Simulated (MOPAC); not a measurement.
# BSiCl3F2 (SMILES FB(F)[Si](Cl)(Cl)Cl): AM1, part 2 of 2

MOPAC 23.2.5. Earlier steps stand in the parts before.

### Step 3. The doublet cation: a geometry optimisation at AM1

mol.mop

```
AM1 DISP DOUBLET GNORM=0.05 CHARGE=1 CYCLES=300 THREADS=1 AUX(PRECISION=6)
optimise of BCl3F2Si

F 1.467762 1 -1.485207 1 0.661276 1
B 0.268069 1 -0.990110 1 0.495912 1
F -0.623478 1 -1.799938 1 1.008191 1
Si -0.143437 1 0.621801 1 -0.340771 1
Cl 1.547693 1 1.586676 1 -0.968305 1
Cl -1.140510 1 1.827365 1 0.980498 1
Cl -1.332323 1 0.245672 1 -1.965153 1
```

Run with:

```
$ mopac mol.mop
```

mol.out:

```text
MOPAC v23.2.5
AM1 CALCULATION RESULTS

 *  AM1        - The AM1 Hamiltonian to be used
 *  DOUBLET    - SPIN STATE DEFINED AS A DOUBLET
 *
 *
 *
 *                 CHARGE ON SYSTEM = +1
 *
 *
 *
 *  THREADS=1  - MULTI-THREADING NOT USED
 *  CYCLES=    - DO A MAXIMUM OF 300 STEPS
 *  GNORM      - EXIT WHEN GRADIENT NORM DROPS BELOW 0.050
 *  AUX        - OUTPUT AUXILIARY INFORMATION
 *  DISP       - PRINT DISPERSION AND HYDROGEN BOND ENERGIES
AM1 DISP DOUBLET GNORM=0.05 CHARGE=1 CYCLES=300 THREADS=1 AUX(PRECISION=6)
 optimise of BCl3F2Si

   ATOM   CHEMICAL          X               Y               Z
  NUMBER   SYMBOL      (ANGSTROMS)     (ANGSTROMS)     (ANGSTROMS)

     1       F          1.46776200  *  -1.48520700  *   0.66127600  *
     2       B          0.26806900  *  -0.99011000  *   0.49591200  *
     3       F         -0.62347800  *  -1.79993800  *   1.00819100  *
     4      Si         -0.14343700  *   0.62180100  *  -0.34077100  *
     5      Cl          1.54769300  *   1.58667600  *  -0.96830500  *
     6      Cl         -1.14051000  *   1.82736500  *   0.98049800  *
     7      Cl         -1.33232300  *   0.24567200  *  -1.96515300  *

          CARTESIAN COORDINATES

    NO.       ATOM           X           Y           Z

     1         F          1.4678     -1.4852      0.6613
     2         B          0.2681     -0.9901      0.4959
     3         F         -0.6235     -1.7999      1.0082
     4        Si         -0.1434      0.6218     -0.3408
     5        Cl          1.5477      1.5867     -0.9683
     6        Cl         -1.1405      1.8274      0.9805
     7        Cl         -1.3323      0.2457     -1.9652

           Empirical Formula: F2 B Si Cl3  =     7 atoms

      MOLECULAR POINT GROUP   :   Cs

 DOUBLET STATE CALCULATION

          UHF CALCULATION, NO. OF ALPHA ELECTRONS =   21
                           NO. OF BETA  ELECTRONS =   20

          Geometry optimization using EF

          DIAGONAL MATRIX USED AS START HESSIAN

 CYCLE:     1 TIME:   0.008 TIME LEFT:  2.00D  GRAD.:   164.241 HEAT: -33.86563
 CYCLE:     2 TIME:   0.008 TIME LEFT:  2.00D  GRAD.:   169.275 HEAT: -40.48059
 CYCLE:     3 TIME:   0.008 TIME LEFT:  2.00D  GRAD.:    79.618 HEAT: -48.89510
 CYCLE:     4 TIME:   0.008 TIME LEFT:  2.00D  GRAD.:   129.380 HEAT: -50.35724
 CYCLE:     5 TIME:   0.008 TIME LEFT:  2.00D  GRAD.:    44.797 HEAT: -54.49375
 CYCLE:     6 TIME:   0.000 TIME LEFT:  2.00D  GRAD.:    35.536 HEAT: -57.45414
 CYCLE:     7 TIME:   0.008 TIME LEFT:  2.00D  GRAD.:    44.703 HEAT: -60.12789
 CYCLE:     8 TIME:   0.000 TIME LEFT:  2.00D  GRAD.:    39.962 HEAT: -60.38113
 CYCLE:     9 TIME:   0.008 TIME LEFT:  2.00D  GRAD.:    18.394 HEAT: -61.37886
 CYCLE:    10 TIME:   0.000 TIME LEFT:  2.00D  GRAD.:     8.837 HEAT: -61.66519
 CYCLE:    11 TIME:   0.008 TIME LEFT:  2.00D  GRAD.:     6.533 HEAT: -61.82147
 CYCLE:    12 TIME:   0.008 TIME LEFT:  2.00D  GRAD.:     6.841 HEAT: -61.89105
 CYCLE:    13 TIME:   0.000 TIME LEFT:  2.00D  GRAD.:     6.769 HEAT: -61.99795
 CYCLE:    14 TIME:   0.008 TIME LEFT:  2.00D  GRAD.:     4.597 HEAT: -62.07211
 CYCLE:    15 TIME:   0.000 TIME LEFT:  2.00D  GRAD.:     2.420 HEAT: -62.10323
 CYCLE:    16 TIME:   0.000 TIME LEFT:  2.00D  GRAD.:     1.129 HEAT: -62.11086
 CYCLE:    17 TIME:   0.008 TIME LEFT:  2.00D  GRAD.:     0.543 HEAT: -62.11297
 CYCLE:    18 TIME:   0.000 TIME LEFT:  2.00D  GRAD.:     0.531 HEAT: -62.11366
 CYCLE:    19 TIME:   0.008 TIME LEFT:  2.00D  GRAD.:     0.579 HEAT: -62.11581
 CYCLE:    20 TIME:   0.000 TIME LEFT:  2.00D  GRAD.:     0.561 HEAT: -62.11734
 CYCLE:    21 TIME:   0.008 TIME LEFT:  2.00D  GRAD.:     0.753 HEAT: -62.11958
 CYCLE:    22 TIME:   0.008 TIME LEFT:  2.00D  GRAD.:     0.469 HEAT: -62.12069
 CYCLE:    23 TIME:   0.000 TIME LEFT:  2.00D  GRAD.:     0.364 HEAT: -62.12121
 CYCLE:    24 TIME:   0.008 TIME LEFT:  2.00D  GRAD.:     0.387 HEAT: -62.12183
 CYCLE:    25 TIME:   0.000 TIME LEFT:  2.00D  GRAD.:     0.458 HEAT: -62.12280
 CYCLE:    26 TIME:   0.008 TIME LEFT:  2.00D  GRAD.:     0.336 HEAT: -62.12326
 CYCLE:    27 TIME:   0.000 TIME LEFT:  2.00D  GRAD.:     0.281 HEAT: -62.12344
 CYCLE:    28 TIME:   0.000 TIME LEFT:  2.00D  GRAD.:     0.200 HEAT: -62.12364
 CYCLE:    29 TIME:   0.008 TIME LEFT:  2.00D  GRAD.:     0.455 HEAT: -62.12240
 CYCLE:    30 TIME:   0.008 TIME LEFT:  2.00D  GRAD.:     0.132 HEAT: -62.12382
 CYCLE:    31 TIME:   0.000 TIME LEFT:  2.00D  GRAD.:     0.127 HEAT: -62.12389
 CYCLE:    32 TIME:   0.008 TIME LEFT:  2.00D  GRAD.:     0.569 HEAT: -62.12096
 CYCLE:    33 TIME:   0.000 TIME LEFT:  2.00D  GRAD.:     0.088 HEAT: -62.12411
 CYCLE:    34 TIME:   0.008 TIME LEFT:  2.00D  GRAD.:     0.079 HEAT: -62.12412
 CYCLE:    35 TIME:   0.000 TIME LEFT:  2.00D  GRAD.:     0.113 HEAT: -62.12412
 CYCLE:    36 TIME:   0.000 TIME LEFT:  2.00D  GRAD.:     0.084 HEAT: -62.12416
 CYCLE:    37 TIME:   0.008 TIME LEFT:  2.00D  GRAD.:     0.147 HEAT: -62.12383
 CYCLE:    38 TIME:   0.008 TIME LEFT:  2.00D  GRAD.:     0.061 HEAT: -62.12416
 CYCLE:    39 TIME:   0.000 TIME LEFT:  2.00D  GRAD.:     0.076 HEAT: -62.12417
 CYCLE:    40 TIME:   0.008 TIME LEFT:  2.00D  GRAD.:     0.069 HEAT: -62.12419
 CYCLE:    41 TIME:   0.000 TIME LEFT:  2.00D  GRAD.:     0.838 HEAT: -62.11735
 CYCLE:    42 TIME:   0.008 TIME LEFT:  2.00D  GRAD.:     0.076 HEAT: -62.12423
 CYCLE:    43 TIME:   0.008 TIME LEFT:  2.00D  GRAD.:     0.069 HEAT: -62.12417
 CYCLE:    44 TIME:   0.000 TIME LEFT:  2.00D  GRAD.:     0.061 HEAT: -62.12419
 CYCLE:    45 TIME:   0.008 TIME LEFT:  2.00D  GRAD.:     0.084 HEAT: -62.12424
 CYCLE:    46 TIME:   0.000 TIME LEFT:  2.00D  GRAD.:     0.071 HEAT: -62.12426
 CYCLE:    47 TIME:   0.016 TIME LEFT:  2.00D  GRAD.:     0.895 HEAT: -62.11930
 CYCLE:    48 TIME:   0.000 TIME LEFT:  2.00D  GRAD.:     0.110 HEAT: -62.12430
 CYCLE:    49 TIME:   0.008 TIME LEFT:  2.00D  GRAD.:     0.125 HEAT: -62.12427
 CYCLE:    50 TIME:   0.000 TIME LEFT:  2.00D  GRAD.:     0.557 HEAT: -62.12280
 CYCLE:    51 TIME:   0.008 TIME LEFT:  2.00D  GRAD.:     0.155 HEAT: -62.12424
 CYCLE:    52 TIME:   0.000 TIME LEFT:  2.00D  GRAD.:     0.143 HEAT: -62.12422
 CYCLE:    53 TIME:   0.008 TIME LEFT:  2.00D  GRAD.:     0.152 HEAT: -62.12422
 CYCLE:    54 TIME:   0.000 TIME LEFT:  2.00D  GRAD.:     0.054 HEAT: -62.12422
 CYCLE:    55 TIME:   0.008 TIME LEFT:  2.00D  GRAD.:     0.510 HEAT: -62.12423
 CYCLE:    56 TIME:   0.000 TIME LEFT:  2.00D  GRAD.:     0.221 HEAT: -62.12427
 CYCLE:    57 TIME:   0.008 TIME LEFT:  2.00D  GRAD.:     0.364 HEAT: -62.12419
 CYCLE:    58 TIME:   0.000 TIME LEFT:  2.00D  GRAD.:     0.066 HEAT: -62.12428
 CYCLE:    59 TIME:   0.008 TIME LEFT:  2.00D  GRAD.:     0.236 HEAT: -62.12428
 CYCLE:    60 TIME:   0.000 TIME LEFT:  2.00D  GRAD.:     0.141 HEAT: -62.12430
 CYCLE:    61 TIME:   0.008 TIME LEFT:  2.00D  GRAD.:     0.582 HEAT: -62.12415
 CYCLE:    62 TIME:   0.000 TIME LEFT:  2.00D  GRAD.:     0.093 HEAT: -62.12430

 HEAT OF FORMATION IS ESSENTIALLY STATIONARY

 -------------------------------------------------------------------------------
 AM1 DISP DOUBLET GNORM=0.05 CHARGE=1 CYCLES=300 THREADS=1 AUX(PRECISION=6)
 optimise of BCl3F2Si

     GEOMETRY OPTIMISED USING EIGENVECTOR FOLLOWING (EF).
     SCF FIELD WAS ACHIEVED

                              AM1 CALCULATION

          FINAL HEAT OF FORMATION =        -62.12430 KCAL/MOL =    -259.92809 KJ/MOL

          TOTAL ENERGY            =     -51715.21207 KCAL/MOL = ELECTRONIC ENERGY + CORE-CORE REPULSION
          ENERGY OF ATOMS         =      51653.08776 KCAL/MOL
                              SUM =        -62.12430 KCAL/MOL
          DISPERSION ENERGY       =          0.00000 KCAL/MOL
                              SUM =        -62.12430 KCAL/MOL = FINAL HEAT OF FORMATION

          TOTAL ENERGY            =      -2242.58385 EV
          ELECTRONIC ENERGY       =      -5593.82500 EV
          CORE-CORE REPULSION     =       3351.24116 EV
          COSMO AREA              =        162.19 SQUARE ANGSTROMS
          COSMO VOLUME            =        163.00 CUBIC ANGSTROMS

          GRADIENT NORM           =          0.09313          =       0.03520 PER ATOM
          IONIZATION POTENTIAL    =         15.486516 EV
          ALPHA SOMO LUMO (EV)    =        -15.487 -7.980
          BETA  SOMO LUMO (EV)    =        -18.318 -8.361
          NO. OF ALPHA ELECTRONS  =         21
          NO. OF BETA  ELECTRONS  =         20
          MOLECULAR WEIGHT        =        183.2513         POINT GROUP:  Cs

          MOLECULAR DIMENSIONS (Angstroms)

            Atom       Atom       Distance
           Cl     5    F     3     4.66659
            F     1   Cl     7     4.20789
           Cl     6    F     1     3.09417

          SCF CALCULATIONS        =         67

          WALL-CLOCK TIME         =      0.289 SECONDS
          COMPUTATION TIME        =      0.200 SECONDS

   ATOM   CHEMICAL          X               Y               Z
  NUMBER   SYMBOL      (ANGSTROMS)     (ANGSTROMS)     (ANGSTROMS)

     1       F          1.57022309  *  -1.57993592  *   0.73922987  *
     2       B          0.32564113  *  -1.27147843  *   0.64445453  *
     3       F         -0.67598010  *  -1.95745344  *   1.06788222  *
     4      Si         -0.26496106  *   1.08585409  *  -0.58308985  *
     5      Cl          1.58888290  *   1.57409681  *  -0.97555737  *
     6      Cl         -1.13281918  *   1.80609464  *   1.01723154  *
     7      Cl         -1.34140352  *   0.20651076  *  -1.96174253  *

                             CARTESIAN COORDINATES

   1    F        1.570223089    -1.579935917     0.739229866
   2    B        0.325641126    -1.271478434     0.644454530
   3    F       -0.675980105    -1.957453441     1.067882224
   4   Si       -0.264961056     1.085854091    -0.583089854
   5   Cl        1.588882897     1.574096805    -0.975557373
   6   Cl       -1.132819182     1.806094636     1.017231540
   7   Cl       -1.341403516     0.206510760    -1.961742532

           Empirical Formula: F2 B Si Cl3  =     7 atoms

      MOLECULAR POINT GROUP   :   Cs

          ALPHA EIGENVALUES
 -56.61624 -56.48030 -44.13913 -44.12859 -43.55762 -27.27114 -24.34884 -23.20463
 -22.82381 -22.58967 -22.10718 -22.07810 -20.52348 -20.05695 -19.99435 -18.50572
 -18.48413 -18.37620 -18.34419 -18.34345 -15.48652  -7.98006  -7.01504  -6.86268
  -6.84706  -3.51554  -0.43309   1.29262

           BETA EIGENVALUES
 -55.82880 -55.70756 -44.07847 -44.07286 -43.49580 -26.39333 -24.27664 -22.41589
 -22.20596 -22.13243 -22.02691 -21.90546 -20.24050 -19.86536 -19.72738 -18.36074
 -18.33645 -18.33399 -18.33291 -18.31812  -8.36087  -6.99393  -6.81715  -6.80634
  -5.79758  -2.95600  -0.19274   2.77596

              NET ATOMIC CHARGES AND DIPOLE CONTRIBUTIONS

  ATOM NO.   TYPE          CHARGE      No. of ELECS.   s-Pop       p-Pop
    1          F          -0.028812        7.0288     1.87473     5.15408
    2          B           0.175355        2.8246     1.28729     1.53735
    3          F          -0.028728        7.0287     1.87470     5.15402
    4         Si           1.118902        2.8811     0.86103     2.02007
    5         Cl          -0.076162        7.0762     1.97891     5.09726
    6         Cl          -0.080340        7.0803     1.97893     5.10141
    7         Cl          -0.080215        7.0802     1.97893     5.10129
 DIPOLE           X         Y         Z       TOTAL
 POINT-CHG.    -0.421     1.891    -0.989     2.175
 HYBRID         0.130    -0.555     0.290     0.640
 SUM           -0.291     1.335    -0.699     1.535

          ATOMIC ORBITAL ELECTRON POPULATIONS

     Atom    s        px        py        pz
    1  F   1.87473   1.50666   1.81724   1.83018
    2  B   1.28729   0.58046   0.55044   0.40645
    3  F   1.87470   1.66369   1.70922   1.78111
    4 Si   0.86103   0.72195   0.59964   0.69848
    5 Cl   1.97891   1.37830   1.83083   1.88813
    6 Cl   1.97893   1.80481   1.78798   1.50862
    7 Cl   1.97893   1.74041   1.75019   1.61069

                    (SZ)    =    0.500000
                    (S**2)  =    0.756968

          ATOMIC ORBITAL SPIN POPULATIONS

    Atom   Total    s     px     py     pz
         Atomic
    1  F  0.1950  0.001  0.073  0.101  0.020
    2  B  0.4988  0.271 -0.022  0.191  0.058
    3  F  0.1943  0.001  0.001  0.150  0.042
    4 Si  0.0315  0.001  0.000  0.025  0.005
    5 Cl  0.0245  0.000 -0.002  0.020  0.006
    6 Cl  0.0280  0.000  0.005  0.026 -0.003
    7 Cl  0.0279  0.000  0.006  0.006  0.015

 *                    *
 * JOB ENDED NORMALLY *
 *                    *

 TOTAL JOB TIME:             0.30 SECONDS

 == MOPAC DONE ==
```

Run time: 0.32 s. Hardware: 1 thread of Arm Neoverse N1, shared host.

Steps, from the record of the run:

```
step  energy from the first frame kept (eV)  largest force (eV/Å)
   0                                 0.0000                5.3967
   3                                -0.7151                4.2559
   6                                -1.1388                1.1927
   9                                -1.2055                0.2086
  12                                -1.2199                0.2366
  15                                -1.2248                0.0343
  18                                -1.2250                0.0129
  21                                -1.2253                0.0123
  24                                -1.2253                0.0131
  27                                -1.2254                0.0051
  30                                -1.2254                0.0030
  33                                -1.2254                0.0018
  36                                -1.2254                0.0035
  39                                -1.2254                0.0016
  42                                -1.2254                0.0017
  45                                -1.2254                0.0019
  48                                -1.2254                0.0029
  51                                -1.2254                0.0030
  54                                -1.2254                0.0165
  57                                -1.2254                0.0018
  60                                -1.2254                0.0188
  61                                -1.2254                0.0029
```

After the run. Bond lengths: F1–B2 1.286 Å, B2–F3 1.286 Å, Si4–Cl5 1.957 Å, Si4–Cl6 1.958 Å, Si4–Cl7 1.958 Å. Angles: F1–B2–F3 127.0°, Cl5–Si4–Cl6 119.5°, Cl5–Si4–Cl7 119.5°, Cl6–Si4–Cl7 119.8°. A long bond or contact: B2–Si4 2.723 Å.

### Step 4. Results

This closing draws on all 2 parts.

Level: AM1.

```
                                                               quantity            value
                                    run 1, AM1: total energy at the end     -82.78820 Eh
                                              run 1, AM1: dipole moment           0.15 D
                                                run 1, AM1: HOMO energy        -11.77 eV
                                                run 1, AM1: LUMO energy         -1.78 eV
                                              run 1, AM1: HOMO–LUMO gap          9.98 eV
                                          run 1, AM1: heat of formation  -297.3 kcal/mol
                                doublet cation: total energy at the end     -82.41344 Eh
                             doublet cation: HOMO energy (over α and β)        -15.49 eV
                             doublet cation: LUMO energy (over α and β)         -8.36 eV
                                      doublet cation: heat of formation   -62.1 kcal/mol
                                                   doublet cation: ⟨S²⟩            0.757
adiabatic ionisation energy (to the doublet cation, no zero-point term)        10.198 eV
```

**Reading.** The adiabatic ionisation energy (to the doublet cation, no zero-point term) is 10.20 eV (235 kcal/mol). The second species lost a bond as it relaxed, so this leads to another structure. The optimisation (run 1, AM1) took 57 steps and changed the energy by -0.262 eV. Mulliken charges (run 1, AM1) run from -0.33 on Cl7 to +1.41 on Si4. The optimisation (doublet cation) took 61 steps and changed the energy by -1.225 eV.
